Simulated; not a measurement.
Run this with the program's Python interface and show what comes out.

Contents of `ch7clsi3.xyz`:
```text
12

C    -0.92690   -0.99610    1.39530
Si    0.47590   -0.42690    0.44930
Cl    2.21760   -1.16110    1.07970
Si    0.56350    1.66710   -0.35650
Si    0.24780   -0.15160   -1.76750
H    -1.09690   -2.02370    1.36430
H    -0.88320   -0.65640    2.44080
H    -1.86780   -0.50720    0.98890
H    -0.74870    2.48060   -0.15440
H     1.79170    2.36700   -0.48450
H    -1.13340   -0.27570   -2.30080
H     1.43740   -0.37140   -2.62060
```

The script, `opt_ch7clsi3.py`:
```python
# -*- coding: utf-8 -*-
"""Minimum-energy structure of CH7ClSi3."""

import itertools
import warnings

import dft as az
from ase.data import atomic_numbers, covalent_radii
import numpy as np

BASIS_SET = "def2-SVP"
FUNCTIONAL = "PBE"

warnings.simplefilter("ignore", az.DeckWarning)

ch7clsi3 = az.Crystal.molecule_from_extxyz("ch7clsi3.xyz")

job = (
    ch7clsi3.calculation()
    .basis(gaussian=BASIS_SET)
    .functional(FUNCTIONAL)
)
symbols = [site.symbol for site in ch7clsi3.cartesian_sites]
start = np.array([site.position_ang for site in ch7clsi3.cartesian_sites], dtype=float)
def progress(event):
    if event["event"] == "relax_step":
        row = event["data"]
        print(f"step {row['step']:3d}  E = {row['lagrangian_ev']:.6f} eV  largest force component {row['allowed_force_max_ev_ang']:.4f} eV/A")


summary = job.relax(force_tolerance=0.005).session().plan().execute(on_event=progress).report
end = np.array(summary["positions_ang"])

for key in ("converged", "free_energy_ev", "reference_energy_ev", "n_frozen", "n_occupied", "n_virtual"):
    print(f"{key:22s} {summary[key]}")

# pairs closer than 1.2 times the sum of covalent radii, before or after
radius = [covalent_radii[atomic_numbers[s]] for s in symbols]
span = lambda where, i, j: np.linalg.norm(where[i] - where[j])
bonded = [(i, j) for i, j in itertools.combinations(range(len(symbols)), 2) if min(span(start, i, j), span(end, i, j)) < 1.2 * (radius[i] + radius[j])]
print("pair        before    after (A)")
for i, j in bonded:
    print(f"{symbols[i]}{i}-{symbols[j]}{j}".ljust(10), f"{span(start, i, j):8.4f} {span(end, i, j):8.4f}")

charges = summary["charge_distribution"]
print("dipole moment", round(4.803205 * float(np.linalg.norm(charges["dipole_moment_e_ang"])), 3), "D")
print("Mulliken:", [(s, round(q, 3)) for s, q in zip(symbols, charges["mulliken_charges_e"])])
with open("ch7clsi3_opt.xyz", "w") as handle:
    handle.write(f"{len(symbols)}\nrelaxed CH7ClSi3\n")
    handle.writelines(f"{s:2s} {x:11.6f} {y:11.6f} {z:11.6f}\n" for s, (x, y, z) in zip(symbols, end))
```

`python opt_ch7clsi3.py` gives:
```text
step   1  E = -37275.366416 eV  largest force component 2.5669 eV/A
step   2  E = -37275.897651 eV  largest force component 1.0770 eV/A
step   3  E = -37275.955187 eV  largest force component 0.3647 eV/A
step   4  E = -37275.952767 eV  largest force component 0.1874 eV/A
step   5  E = -37275.964233 eV  largest force component 0.0293 eV/A
step   6  E = -37275.964400 eV  largest force component 0.0335 eV/A
step   7  E = -37275.964617 eV  largest force component 0.0063 eV/A
step   8  E = -37275.964646 eV  largest force component 0.0024 eV/A
converged              True
free_energy_ev         -37275.964687323234
reference_energy_ev    -37275.964687323234
n_frozen               0
n_occupied             [36, 36]
n_virtual              [85, 85]
pair        before    after (A)
C0-Si1       1.7851   1.8853
C0-H5        1.0420   1.1084
C0-H6        1.1002   1.1085
C0-H7        1.1356   1.1089
Si1-Cl2      1.9925   2.0981
Si1-Si3      2.2454   2.3476
Si1-Si4      2.2454   2.3474
Si3-Si4      2.3234   2.3751
Si3-H8       1.5571   1.5056
Si3-H9       1.4194   1.5030
Si4-H10      1.4858   1.5056
Si4-H11      1.4803   1.5030
dipole moment 1.678 D
Mulliken: [('C', -0.239), ('Si', 0.241), ('Cl', -0.221), ('Si', 0.005), ('Si', 0.005), ('H', 0.084), ('H', 0.084), ('H', 0.073), ('H', -0.014), ('H', -0.002), ('H', -0.014), ('H', -0.002)]
```

File `ch7clsi3_opt.xyz` afterwards:
```text
12
relaxed CH7ClSi3
C    -1.007237   -1.027945    1.497972
Si    0.446140   -0.426606    0.458503
Cl    2.255305   -1.232224    1.151365
Si    0.516996    1.756377   -0.402228
Si    0.253919   -0.101472   -1.858351
H    -1.084494   -2.132613    1.448982
H    -0.875381   -0.722979    2.555462
H    -1.949915   -0.587218    1.114864
H    -0.653886    2.676661   -0.180837
H     1.825170    2.493743   -0.464629
H    -1.070239   -0.316415   -2.541798
H     1.420622   -0.434708   -2.745306
```

Total energies depend on the basis set; only differences at equal settings carry meaning. The end point is the stationary point reached from this start; no frequency run checks that it is a minimum, and the basis set is modest. Timing: 42 s on 1 thread of Intel(R) Xeon(R) Platinum 8259CL CPU @ 2.50GHz (Skylake/Cascade Lake), on a shared host, peak memory 0.25 GiB.
